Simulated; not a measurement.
# FeCo4: from a guess to a relaxed structure, part 2 of 2

The task: take a trial cell of FeCo4 to zero force and stress.

DFT PBE, scalar-relativistic, plane waves, PAW. Earlier steps stand in the parts before.

### 3 Final relaxation

File input.yaml:

```yaml
crystal:
  lattice:
    - [2.4953341, 0.0, 0.0]
    - [-1.2476671, 2.1610228, 0.0]
    - [0.0, 0.0, 20.5172418]
  atoms:
    - { symbol: Fe, position: [0.3333333, 0.6666667, 0.25], spin: 2.79 }
    - { symbol: Fe, position: [0.6666667, 0.3333333, 0.75], spin: 2.79 }
    - { symbol: Co, position: [0.3333333, 0.6666667, 0.049526], spin: 1.87 }
    - { symbol: Co, position: [0.3333333, 0.6666667, 0.450474], spin: 1.87 }
    - { symbol: Co, position: [0.3333333, 0.6666667, 0.647023], spin: 1.91 }
    - { symbol: Co, position: [0.3333333, 0.6666667, 0.852977], spin: 1.91 }
    - { symbol: Co, position: [0.6666667, 0.3333333, 0.147023], spin: 1.91 }
    - { symbol: Co, position: [0.6666667, 0.3333333, 0.352977], spin: 1.91 }
    - { symbol: Co, position: [0.6666667, 0.3333333, 0.549526], spin: 1.87 }
    - { symbol: Co, position: [0.6666667, 0.3333333, 0.950474], spin: 1.87 }
basis:
  ecutwfc: 420
kpoints:
  mp_grid: { grid: [18, 18, 2] }
hamiltonian:
  xc: pbe
scf:
  occupations: { method: gaussian, width: 0.1 }
output:
  forces: true
  stress: true
  eigenvalues: true
  populations: true
magnetization:
  spin_polarized: true
relax:
  adjacent_minimum: "off"
  f_tol: 0.01
  max_steps: 80
  cell: { stress_tol: 0.05 }
```

On the command line:

```
dft run input.yaml --threads 4 --pin off --max-ram 8192MiB --backend cpu --events-out ev --progress --plain --runs-dir out
```

Log:

```text
Warning: RAYON_NUM_THREADS=4 ignored (pool sized by the plan → 4); use --threads N
Engine: dft, x86_64-unknown-linux-gnu
Pseudopotentials: kind: paw
Pseudopotential: Fe, paw, valence charge 16, recommended cutoff 420 eV (normal), Fe.paw
Pseudopotential: Co, paw, valence charge 17, recommended cutoff 420 eV (normal), Co.paw
Functional definition: PBE
  parameter kappa = 0.804
  parameter beta = 0.06672455060314922
  exchange = pbe_x(kappa = kappa, mu = beta*pi^2/3)
  correlation = pbe_c(beta = beta)
Crystal: 10 atoms, lattice volume = 110.639 Å³
Basis set: ecut = 420 eV, 2115 PW (Γ), exchange–correlation on 36×36×288 points (8 copies of the dense FFT grid, shifted against one another)
Bands: 114, of which v1, the nominal top of the filled ones, is band 84 counted from 1 (83 counted from 0)
Symmetry: 24 space group operations
Space group: P63/mmc (ITA 194), of the structure as read, at distance tolerance 4.8e-5 Å
Magnetic group: BNS 194.263 (UNI 1493), of the structure as read, at distance tolerance 4.8e-5 Å
k-points: 74 of 648
Non-local potential: Fe, projectors of the file, l = 0: 3, l = 1: 2, l = 2: 3, l = 3: 1
Non-local potential: Co, projectors of the file, l = 0: 3, l = 1: 2, l = 2: 3, l = 3: 1
PAW form: soft (Blöchl's): semilocal exchange-correlation on the pseudo side does not see the compensation charge
PAW one-centre angular grid: Fe, 590 points (default); XC on 64 Gauss nodes
PAW one-centre angular grid: Co, 590 points (default); XC on 64 Gauss nodes
Initial density: superposition of atomic densities (chi_scale 0.1, normalization cell)
Starting moments: Σ|m| = 20.7 μB on 10 of 10 sites
Initial wavefunctions: pseudopotential atomic-orbital guess
Functional: x = pbe(κ = 0.804, μ = 0.2195149727645171), c = pbe(β = 0.06672455060314922)
SCF iter   1: F=—  HF=-49967.098770 eV  |F-HF|=—  |Δ(HF+E_count)|=         —  Δρ=8.96e-2 (↑4.47e-2 ↓8.96e-2)  dr2=1.15e1  dr2_m=7.19e-1  M=18.787 μB ∫|m|=19.511 μB  β_m=0.30  ethr=3.10e-3  ⟨swp⟩=4.8  Hψ=51699  notcnv=0  defer=776
Mixer restart at iter 1: flushing history
preconditioner: auto → Kerker (q_TF=auto, 2.925 Å⁻¹)  [metal: Δε(μ)=0.006 eV  Ē_g=8.716 eV  σ=0.100 eV  W_gap=0.03  n_scr=36 (ndim 8)  ℏωp=33.1 eV  f_vac=0.000  D(μ)=8.08/eV (n_scr^D=112)]
spin=Collinear: Kerker preconditioning applied to the charge; magnetization (m = ρ↑ − ρ↓) channel mixes plain (no charge-response kernel on spin).
SCF iter   2: F=—  HF=-49963.598842 eV  |F-HF|=—  |Δ(HF+E_count)|=    3.50e0  Δρ=3.69e-2 (↑1.50e-2 ↓3.69e-2)  dr2=8.89e-1  dr2_m=5.41e-1  M=18.846 μB ∫|m|=19.755 μB  β_m=0.36  ethr=3.10e-3  ⟨swp⟩=2.3  Hψ=26767  notcnv=0  defer=2041
SCF iter   3: F=—  HF=-49966.324106 eV  |F-HF|=—  |Δ(HF+E_count)|=    2.73e0  Δρ=1.86e-2 (↑1.86e-2 ↓1.05e-2)  dr2=8.23e-2  dr2_m=1.75e-1  M=18.629 μB ∫|m|=19.758 μB  β_m=0.57  ethr=5.29e-4  ⟨swp⟩=2.1  Hψ=20774  notcnv=0  defer=2041
SCF iter   4: F=—  HF=-49969.114193 eV  |F-HF|=—  |Δ(HF+E_count)|=         —  Δρ=1.48e-2 (↑1.14e-2 ↓1.48e-2)  dr2=4.55e-1  dr2_m=1.98e-2  M=18.084 μB ∫|m|=19.434 μB  β_m=0.57  ethr=4.90e-5  ⟨swp⟩=2.0  Hψ=31995  notcnv=0  defer=2043
SCF iter   5: F=—  HF=-49969.547878 eV  |F-HF|=—  |Δ(HF+E_count)|=   4.34e-1  Δρ=9.60e-3 (↑9.60e-3 ↓9.09e-3)  dr2=2.20e-1  dr2_m=1.22e-2  M=18.010 μB ∫|m|=19.419 μB  β_m=0.67  ethr=4.90e-5  ⟨swp⟩=2.0  Hψ=26338  notcnv=0  defer=2043
SCF iter   6: F=—  HF=-49969.743345 eV  |F-HF|=—  |Δ(HF+E_count)|=   1.95e-1  Δρ=6.23e-3 (↑6.16e-3 ↓6.23e-3)  dr2=1.35e-1  dr2_m=1.58e-3  M=17.920 μB ∫|m|=19.366 μB  β_m=0.68  ethr=4.90e-5  ⟨swp⟩=2.0  Hψ=27733  notcnv=0  defer=2042
SCF iter   7: F=—  HF=-49969.829027 eV  |F-HF|=—  |Δ(HF+E_count)|=   8.57e-2  Δρ=1.73e-3 (↑1.73e-3 ↓1.15e-3)  dr2=5.05e-3  dr2_m=1.17e-3  M=17.859 μB ∫|m|=19.354 μB  β_m=0.84  ethr=4.90e-5  ⟨swp⟩=2.0  Hψ=25822  notcnv=0  defer=2050
SCF iter   8: F=—  HF=-49969.831050 eV  |F-HF|=—  |Δ(HF+E_count)|=   2.02e-3  Δρ=1.00e-3 (↑7.06e-4 ↓1.00e-3)  dr2=2.50e-3  dr2_m=7.12e-5  M=17.853 μB ∫|m|=19.364 μB  β_m=0.92  ethr=3.00e-6  ⟨swp⟩=2.4  Hψ=26783  notcnv=0  defer=2050
SCF iter   9: F=—  HF=-49969.831990 eV  |F-HF|=—  |Δ(HF+E_count)|=   9.40e-4  Δρ=1.04e-3 (↑7.41e-4 ↓1.04e-3)  dr2=2.87e-3  dr2_m=3.44e-5  M=17.841 μB ∫|m|=19.359 μB  β_m=0.67  ethr=1.49e-6  ⟨swp⟩=2.1  Hψ=24393  notcnv=0  defer=2050
[... 24 lines left out ...]
SCF 1 converged in 31 iterations: F = -49969.831784 eV  dr2 = 7.18e-8
relax step   1: F+E_penalty+E_count = -49969.83178407 eV  Δ(F+E_penalty+E_count) = +0.000e0 eV  max|allowed force component| = 2.816e-3 eV/Å  Δτ_max = 0.0000 Å  P = -0.004 GPa  Ω = 110.639 Å³  (31 SCF iters, dr2 threshold 1.00e-7 eV, accepted)
Initial density: handed on by an earlier stage of this run
Starting moments: Σ|m| = 20.7 μB on 10 of 10 sites; this step starts from the density that it was given
Initial wavefunctions: pseudopotential atomic-orbital guess (no wavefunctions were taken with the density)
[... 2 lines left out ...]
preconditioner: auto → Kerker (q_TF=auto, 1.954 Å⁻¹)  [metal: Δε(μ)=0.002 eV  Ē_g=9.002 eV  σ=0.100 eV  W_gap=0.01  n_scr=12 (ndim 8)  ℏωp=33.1 eV  f_vac=0.000  D(μ)=9.78/eV (n_scr^D=128)]
spin=Collinear: Kerker preconditioning applied to the charge; magnetization (m = ρ↑ − ρ↓) channel mixes plain (no charge-response kernel on spin).
[... 16 lines left out ...]
Mixer restart at iter 13: flushing history
SCF iter  14: F=—  HF=-49969.831784 eV  |F-HF|=—  |Δ(HF+E_count)|=         —  Δρ=3.39e-6 (↑7.47e-7 ↓3.39e-6)  dr2=1.93e-8  dr2_m=2.11e-9  M=17.838 μB ∫|m|=19.358 μB  β_m=0.80  ethr=2.00e-12  ⟨swp⟩=3.0  Hψ=42027  notcnv=0  defer=1
SCF iter  15: F=—  HF=-49969.831784 eV  |F-HF|=—  |Δ(HF+E_count)|=  2.69e-10  Δρ=3.81e-6 (↑3.81e-6 ↓1.91e-6)  dr2=1.67e-8  dr2_m=1.63e-9  M=17.838 μB ∫|m|=19.358 μB  β_m=0.63  ethr=2.00e-12  ⟨swp⟩=2.0  Hψ=32193  notcnv=0  defer=1
SCF iter  16: F=—  HF=-49969.831784 eV  |F-HF|=—  |Δ(HF+E_count)|=   2.89e-9  Δρ=5.56e-7 (↑4.10e-7 ↓5.56e-7)  dr2=7.12e-10  dr2_m=4.12e-11  M=17.838 μB ∫|m|=19.358 μB  β_m=0.65  ethr=2.00e-12  ⟨swp⟩=2.0  Hψ=29517  notcnv=0  defer=1
SCF iter  17: F=—  HF=-49969.831784 eV  |F-HF|=—  |Δ(HF+E_count)|=  8.44e-10  Δρ=7.05e-7 (↑2.15e-7 ↓7.05e-7)  dr2=8.96e-10  dr2_m=7.21e-11  M=17.838 μB ∫|m|=19.358 μB  β_m=0.75  ethr=1.00e-12  ⟨swp⟩=1.0  Hψ=16875  notcnv=0  defer=1
SCF iter  18: F=—  HF=-49969.831784 eV  |F-HF|=—  |Δ(HF+E_count)|=  4.44e-10  Δρ=5.56e-7 (↑2.26e-7 ↓5.56e-7)  dr2=6.30e-10  dr2_m=5.95e-11  M=17.838 μB ∫|m|=19.358 μB  β_m=0.88  ethr=1.00e-12  ⟨swp⟩=1.0  Hψ=16872  notcnv=0  defer=1
SCF iter  19: F=—  HF=-49969.831784 eV  |F-HF|=—  |Δ(HF+E_count)|=  2.47e-10  Δρ=3.91e-7 (↑1.18e-7 ↓3.91e-7)  dr2=3.28e-10  dr2_m=2.52e-11  M=17.838 μB ∫|m|=19.358 μB  β_m=0.93  ethr=1.00e-12  ⟨swp⟩=1.0  Hψ=16875  notcnv=0  defer=1
SCF iter  20: F=—  HF=-49969.831784 eV  |F-HF|=—  |Δ(HF+E_count)|=  1.24e-10  Δρ=3.56e-7 (↑7.88e-8 ↓3.56e-7)  dr2=2.12e-10  dr2_m=2.71e-11  M=17.838 μB ∫|m|=19.358 μB  β_m=0.71  ethr=1.00e-12  ⟨swp⟩=1.0  Hψ=16872  notcnv=0  defer=1
SCF iter  21: F=—  HF=-49969.831784 eV  |F-HF|=—  |Δ(HF+E_count)|=  1.38e-10  Δρ=1.32e-7 (↑3.28e-8 ↓1.32e-7)  dr2=2.43e-11  dr2_m=5.18e-12  M=17.838 μB ∫|m|=19.358 μB  β_m=0.76  ethr=1.00e-12  ⟨swp⟩=1.2  Hψ=17040  notcnv=0  defer=1
SCF iter  22: F=-49969.831784 eV  HF=-49969.831784 eV  |F-HF|=1.02e-10  |Δ(HF+E_count)|=  2.91e-11  Δρ=2.25e-7 (↑5.30e-8 ↓2.25e-7)  dr2=9.79e-11  dr2_m=8.33e-12  M=17.838 μB ∫|m|=19.358 μB  ethr=1.00e-12  ⟨swp⟩=3.9  Hψ=56396  notcnv=0
SCF 2 converged in 22 iterations: F = -49969.831784 eV  dr2 = 9.79e-11
relax step   2: F+E_penalty+E_count = -49969.83178414 eV  Δ(F+E_penalty+E_count) = -6.815e-8 eV  max|allowed force component| = 2.869e-3 eV/Å  Δτ_max = 0.0000 Å  P = -0.004 GPa  Ω = 110.639 Å³  stress off target by 6.77e-3 GPa  SCF on the basis re-selected at this cell (its energy is not comparable with the rows above)  (22 SCF iters)
basis re-selected at this cell: Δ(F+E_penalty+E_count) = -6.815e-8 eV, ΔP = -0.000 GPa vs the last step (what re-selecting the basis moved, of the pressure what is left beyond the Pulay correction that the steps carried, after the strain that the cell walked since its last selection, with what the two solves' SCF thresholds leave and, on support functions, any second-order correction that the steps lacked; it is no measure of the basis error at this ecutwfc). This SCF's stress stands 6.77e-3 GPa from its target on what of the cell is left free (relax.cell.stress_tol is 5.00e-2 GPa) and its largest allowed force component is 2.87e-3 eV/Å (relax.f_tol is 1.00e-2 eV/Å): within both
an SCF from ferrimagnetic starting moments (2.79, 2.79, -1.87, -1.87, 1.91, 1.91, 1.91, 1.91, -1.87, -1.87 Bohr magnetons, atom by atom) was not made, so that it is not known whether that order lies lower: the deck asks for what bars it, or types moments that do (magnetization.spin_polarized, in the input reference, names some of the keys), or the run goes by scf.lower_state_search: light, the default, which as a rule tries one only behind a close that has lost an order of both signs, or on which an open d or half-filled 4f shell of a PAW file has lost a moment that was set nearer to Hund's than to what is left; or, under a Hubbard U, one that names an f shell that the input leaves bare beside given moments, or a larger moment for a shell of low spin that is given one. standard, with a start from the atoms, tries one behind each close (in a relaxation, ahead of its steps or at their end). To set out from that order, type those moments (crystal.atoms[].spin; where shells were raised to Hund's moment, beside crystal.symmetry.detect: false) under scf.lower_state_search: light. The bands of the close that named these starting moments, or of the one ahead of a search that led to it (under cold or Methfessel-Paxton smearing those of the Gaussian ahead of it) read a cost of +1158.64 meV for the turn to them, carried on from a small turn (+1158.64 by the pairs of d shells alone)
SCF converged after 22 iterations
Magnetization: 17.8382 μB (92.9191 up, 75.0809 down)
Absolute magnetization: 19.3627 μB (∫|ρ↑−ρ↓|, with the PAW one-centre terms)
Spin contamination: 0.3072 ħ² per cell (⟨S²⟩ above its minimum at these occupations)
Per-site moments (μB) at R_I (Å): [(2.478217443808292, 1.0293253349382794), (2.478217443808294, 1.0293253349382794), (1.679589381857498, 1.0168808904695534), (1.6795893818574992, 1.0168808904695539), (1.7106355907851118, 1.0168808904695543), (1.7106355907851116, 1.0168808904695543), (1.7106355907851114, 1.0168808904695534), (1.7106355907851107, 1.0168808904695539), (1.6795893818574994, 1.0168808904695543), (1.6795893818574965, 1.0168808904695543)]
Free energy (F): -49969.831784 eV
Harris-Foulkes:  -49969.831784 eV  (|F-HF|=1.02e-10)
Internal energy: -49969.782899 eV  (E = F + TS)
E sigma→0 (E₀):  -49969.807342 eV
Entropy (-TS):   -0.048885 eV (-4.888 meV/atom)
Fermi energy:    18.446509 eV
--- Per-component energies (eV) ---
  E_band       = -2406.466841
  E_kinetic    = 4327.844320
  E_local      = -27156.704674  (includes V_loc(G=0)·N_el)
  E_nonlocal   = 4073.283971
  E_hartree    = 11400.731423
  E_xc         = -1506.756128
  E_vxc        = -1943.657667  (∫ρ·V_xc dr)
  E_paw        = -14855.669314  (= ΣΔE_a)
  E_vpaw       = -4508.698312  (= ΣTr[D̂ρ^β])
  E_aug_tail   = 0.002366  (compensation charges beyond the density's cutoff)
  E_ewald      = -26252.514864
  E_smearing   = -0.048885  (= −TS)
  E_closure    = 0.000000  (closes the sum)
  Σ components = -49969.831784   (vs F -49969.831784, Δ=0.00e0)
--- Forces (eV/Å), atoms counted from 1 ---
  atom   1  Fe    -0.00000000     0.00000000     0.00000000
  atom   2  Fe     0.00000000    -0.00000000     0.00000000
  atom   3  Co     0.00000000     0.00000000    -0.00013447
  atom   4  Co     0.00000000     0.00000000     0.00013447
  atom   5  Co     0.00000000     0.00000000     0.00286862
  atom   6  Co     0.00000000     0.00000000    -0.00286862
  atom   7  Co    -0.00000000    -0.00000000     0.00286862
  atom   8  Co    -0.00000000    -0.00000000    -0.00286862
  atom   9  Co    -0.00000000    -0.00000000    -0.00013447
  atom  10  Co    -0.00000000    -0.00000000     0.00013447
  max |Σ_I F_I| component: 2.54e-17 eV/Å
--- Stress (GPa, compression-positive) ---
       -0.006775       0.000000       0.000000
        0.000000      -0.006775       0.000000
        0.000000       0.000000       0.000594
  P = ⅓ Tr σ = -0.0043 GPa (-0.043 kbar)
--- Band table (eV; the first three rows and the last of 148) ---
  k-point 0 ↑: bands = ["-77.5873", "-77.5873", "-77.5751", "-77.5751", "-77.5551", "-77.5551", "-77.5408", "-77.5408", "-69.7108", "-69.7108", "-40.9523", "-40.9519", "-40.8570", "-40.8560", "-40.7418", "-40.7404", "-40.7167", "-40.7167", "-40.7166", "-40.7166", "-40.7131", "-40.7131", "-40.7130", "-40.7130", "-40.6876", "-40.6876", "-40.6876", "-40.6876", "-40.6806", "-40.6799", "-40.6689", "-40.6689", "-40.6689", "-40.6689", "-35.8133", "-35.8133", "-35.5257", "-35.5257", "-35.5257", "-35.5257", "9.5517", "9.8558", "10.0373", "10.9745", "11.0985", "12.4277", "12.4330", "13.1916", "13.2387", "13.3430", "15.5385", "15.5970", "15.6370", "15.7243", "15.7709", "15.7720", "15.7720", "15.7868", "15.8054", "15.8054", "15.8108", "15.8108", "15.8169", "15.8169", "15.8455", "15.9082", "15.9082", "15.9170", "15.9170", "16.0189", "16.0189", "16.0892", "16.0892", "16.2447", "16.2447", "16.2758", "16.2758", "16.6090", "16.6090", "16.7604", "16.7604", "16.8476", "16.8790", "16.8790", "17.0377", "17.1340", "17.1340", "17.2681", "17.2681", "17.4845", "17.4845", "17.5208", "17.5208", "17.6145", "17.6145", "17.6997", "17.6997", "17.7014", "17.7014", "18.1429", "24.5139", "26.3851", "26.6644", "30.4777", "30.5608", "34.8912", "35.3667", "39.2817", "39.7040", "40.0782", "40.4437", "40.5555", "40.6011", "40.6262"]
[... 3 lines left out ...]
--- Relaxed structure (1 steps of the walk, 1 accepted, 1 SCFs on fresh bases) ---
  F+E_penalty+E_count = -49969.83178414 eV   max|allowed force component| = 2.869e-3 eV/Å   (the final SCF, on the basis selected at the relaxed cell)
  cell:  # Å, volume = 110.6387 Å³
    - [2.4953341453049194, 2.8867513349218215e-8, 0.0]
    - [-1.2476670976524598, 2.1610227463310334, 0.0]
    - [0.0, 0.0, 20.5172418]
  atoms:
    - { symbol: Fe, position: [0.3333333333333332, 0.6666666666666665, 0.24999999999999994] }
    - { symbol: Fe, position: [0.6666666666666665, 0.33333333333333326, 0.7499999999999998] }
    - { symbol: Co, position: [0.3333333333333332, 0.6666666666666665, 0.04952599999999999] }
    - { symbol: Co, position: [0.3333333333333332, 0.6666666666666665, 0.4504739999999999] }
    - { symbol: Co, position: [0.3333333333333332, 0.6666666666666665, 0.6470229999999999] }
    - { symbol: Co, position: [0.3333333333333332, 0.6666666666666665, 0.8529769999999998] }
    - { symbol: Co, position: [0.6666666666666665, 0.33333333333333326, 0.14702299999999996] }
    - { symbol: Co, position: [0.6666666666666665, 0.33333333333333326, 0.3529769999999999] }
    - { symbol: Co, position: [0.6666666666666665, 0.33333333333333326, 0.5495259999999998] }
    - { symbol: Co, position: [0.6666666666666665, 0.33333333333333326, 0.9504739999999998] }
--- Löwdin populations: 10 sites ---
  site symbol       q [e]    m [muB]
     0     Fe     15.8007     2.5286
     1     Fe     15.8007     2.5286
     2     Co     16.7842     1.6647
     3     Co     16.7842     1.6647
     4     Co     16.7729     1.6923
     5     Co     16.7729     1.6923
     6     Co     16.7729     1.6923
     7     Co     16.7729     1.6923
     8     Co     16.7842     1.6647
     9     Co     16.7842     1.6647
  spilling = 0.012918 (of n_electrons = 168.000000)
```

Wall time 3.1 min (4 threads of Intel Xeon Platinum 8375C at 2.90GHz (Ice Lake), shared host); peak memory 2.2 GiB.

Step by step:

```csv
step,energy from step 1 (eV/cell),largest force component (eV/Å),pressure (GPa),volume (Å³)
1,0.0000,0.0028,0.00,110.64
2,0.0000,0.0029,0.00,110.64
```

Step 1 is the start. Step 2 repeats the geometry before it on a plane-wave basis chosen anew for that cell, so its energy need not be comparable with the rows above.

|  | before | after | change |
| --- | --- | --- | --- |
| a (Å) | 2.495 | 2.495 | 0.0 % |
| b (Å) | 2.495 | 2.495 | 0.0 % |
| c (Å) | 20.517 | 20.517 | 0.0 % |
| volume (Å³/atom) | 11.06 | 11.06 | 0.0 % |
| shortest distance (Å) | 2.465 | 2.465 | 0.0 % |
| space group (0.01 Å) | P6_3/mmc | P6_3/mmc | same |

Forces and stress were held to the start's 24 operations: a distortion of lower symmetry was not tested.

Site by site:

```csv
atom,moment in the atom's sphere (μB),Löwdin electrons
Fe1,2.48,15.80
Fe2,2.48,15.80
Co3,1.68,16.78
Co4,1.68,16.78
Co5,1.71,16.77
Co6,1.71,16.77
Co7,1.71,16.77
Co8,1.71,16.77
Co9,1.68,16.78
Co10,1.68,16.78
```

The Löwdin counts miss 2.17 of the 168 electrons, which the atomic orbitals do not span, so they are no charges.

### 4 A run with other settings

File input.yaml:

```yaml
crystal:
  lattice:
    - [2.4953341453, 2.89e-08, 0.0]
    - [-1.2476670977, 2.1610227463, 0.0]
    - [0.0, 0.0, 20.5172418]
  atoms:
    - { symbol: Fe, position: [0.3333333333, 0.6666666667, 0.25], spin: 2.79 }
    - { symbol: Fe, position: [0.6666666667, 0.3333333333, 0.75], spin: 2.79 }
    - { symbol: Co, position: [0.3333333333, 0.6666666667, 0.049526], spin: 1.87 }
    - { symbol: Co, position: [0.3333333333, 0.6666666667, 0.450474], spin: 1.87 }
    - { symbol: Co, position: [0.3333333333, 0.6666666667, 0.647023], spin: 1.91 }
    - { symbol: Co, position: [0.3333333333, 0.6666666667, 0.852977], spin: 1.91 }
    - { symbol: Co, position: [0.6666666667, 0.3333333333, 0.147023], spin: 1.91 }
    - { symbol: Co, position: [0.6666666667, 0.3333333333, 0.352977], spin: 1.91 }
    - { symbol: Co, position: [0.6666666667, 0.3333333333, 0.549526], spin: 1.87 }
    - { symbol: Co, position: [0.6666666667, 0.3333333333, 0.950474], spin: 1.87 }
basis:
  ecutwfc: 420
kpoints:
  mp_grid: { grid: [18, 18, 2] }
hamiltonian:
  xc: pbe
scf:
  occupations: { method: gaussian, width: 0.1 }
output:
  forces: true
  eigenvalues: true
  stress: true
magnetization:
  spin_polarized: true
total_charge: 1
```

On the command line:

```
dft run input.yaml --threads 4 --pin off --max-ram 8192MiB --backend cpu --events-out ev --progress --plain --runs-dir out
```

Log, shortened:

```text
Warning: RAYON_NUM_THREADS=4 ignored (pool sized by the plan → 4); use --threads N
[...]
Pseudopotentials: kind: paw
Pseudopotential: Fe, paw, valence charge 16, recommended cutoff 420 eV (normal), Fe.paw
Pseudopotential: Co, paw, valence charge 17, recommended cutoff 420 eV (normal), Co.paw
Functional definition: PBE
[...]
Crystal: 10 atoms, lattice volume = 110.639 Å³
[...]
  atom   5  Co     0.00000000     0.00000000    -0.07254753
  atom   6  Co     0.00000000     0.00000000     0.07254753
  atom   7  Co    -0.00000000    -0.00000000    -0.07254753
  atom   8  Co    -0.00000000    -0.00000000     0.07254753
[...]
--- Stress (GPa, compression-positive) ---
        9.173466       0.000000       0.000000
        0.000000       9.173466       0.000000
        0.000000       0.000000      10.431310
  P = ⅓ Tr σ = 9.5927 GPa (95.927 kbar)
--- Band table (eV; the first three rows and the last of 148) ---
[...]
```

It took 96 s on 4 threads of Intel Xeon Platinum 8375C at 2.90GHz (Ice Lake), shared host; peak memory 2.2 GiB.

### 5 Checking the result

This run ends as converged. Convergence says nothing about whether the input makes sense.

In the input, total_charge is 1. With this charge the calculation describes a differently charged system.

To undo it: delete total_charge (the default then holds).

| run | ending | energy change | pressure (GPa) | gap (eV) | abs. moment (μB) | force (eV/Å) | cycles | time |
| --- | --- | --- | --- | --- | --- | --- | --- | --- |
| step 3 | converged | - | 0.0 | 0.00 | 19.36 | 0.00 | - | 3.1 min |
| altered | converged | not comparable | 9.6 | 0.00 | 20.23 | 0.09 | 29 | 96 s |

Total energies don't compare across a change of charge; the pressure goes from 0.0 to 9.6 GPa, the absolute moment goes from 19.36 to 20.23 μB and the largest force goes from 0.00 to 0.09 eV/Å. A charged periodic cell is neutralised by a uniform background, so its energy and pressure also depend on the cell's size.

### 6 Results

What follows sums up all 2 parts.

| quantity | value |
| --- | --- |
| symmetry at the end (tolerance 0.05 Å) | space group P6_3/mmc (No. 194) |
| conventional cell | a = 2.495 Å, b = 2.495 Å, c = 20.517 Å, α = 90.00°, β = 90.00°, γ = 120.00° |
| volume | 11.06 Å³/atom |
| energy over the elements | +0.04 eV/atom |
| gap on the mesh | none (metal) |
| total moment | 17.84 μB/cell |

In words: The space group P6_3/mmc (No. 194) is kept, at nearly the size of the first guess. The formation energy of this structure is too near zero to say whether it is bound against the elements. No finished test with a distortion of lower symmetry is shown, so the end may be a saddle point. Other magnetic orders were not searched.
